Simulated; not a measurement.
# C₂H₄F₂Si: Born-Oppenheimer dynamics

Program: an electronic-structure code, Gaussian basis. Level of theory: PBE/6-31G* with D4 dispersion. These are calculated values, not measurements.

## (1) The geometry

The structure was relaxed beforehand with PBE0-D4/def2-TZVP.

9 atoms, charge 0, spin multiplicity 1.

Atoms are counted from 1 here; the program's logs count them from 0.

Bond lengths: F1–Si2 1.613 Å, Si2–F3 1.613 Å, C4–C5 1.330 Å, C4–H6 1.085 Å, C4–H7 1.085 Å, C5–H8 1.084 Å, C5–H9 1.084 Å. Angles: F1–Si2–F3 100.1°, C5–C4–H6 121.7°, C5–C4–H7 121.7°, H6–C4–H7 116.6°, C4–C5–H8 121.5°, C4–C5–H9 121.5°, H8–C5–H9 116.9°.

As a file:

```
atom    x (Å)    y (Å)    z (Å)
  F1   0.9963   1.0799  -1.8727
 Si2   0.8340   1.7127  -0.3985
  F3   2.1112   1.0553   0.3341
  C4  -1.0506  -0.1688   0.5297
  C5  -0.2264  -1.1236   0.1067
  H6  -1.0088   0.2109   1.5451
  H7  -1.8361   0.2277  -0.1049
  H8  -0.2796  -1.5118  -0.9040
  H9   0.5484  -1.5287   0.7474
```

## (2) The run

in.yaml

```yaml
crystal:
  periodic: [false, false, false]
  atoms:
    - {symbol: F, position_ang: [0.996334, 1.079865, -1.872730]}
    - {symbol: Si, position_ang: [0.833993, 1.712682, -0.398484]}
    - {symbol: F, position_ang: [2.111211, 1.055285, 0.334136]}
    - {symbol: C, position_ang: [-1.050628, -0.168779, 0.529725]}
    - {symbol: C, position_ang: [-0.226421, -1.123564, 0.106713]}
    - {symbol: H, position_ang: [-1.008771, 0.210877, 1.545109]}
    - {symbol: H, position_ang: [-1.836084, 0.227710, -0.104914]}
    - {symbol: H, position_ang: [-0.279561, -1.511775, -0.903985]}
    - {symbol: H, position_ang: [0.548426, -1.528703, 0.747430]}
basis:
  gaussian: {orbitals: "6-31G*"}
hamiltonian: {xc: {name: PBE}, dispersion: d4}
md: {timestep: 1 fs, n_steps: 30, ensemble: nvt_nose_hoover, temperature: 500, initial_velocities: maxwell_boltzmann, seed: 348}
```

Command:

```bash
$ dft run in.yaml --threads 2 --pin off --events-out ev --progress --plain --max-ram 4352MiB
```

What time and memory should one allow on 2 threads of Arm Neoverse V2, shared host?

About 38 s, with a peak of 0.43 GiB.
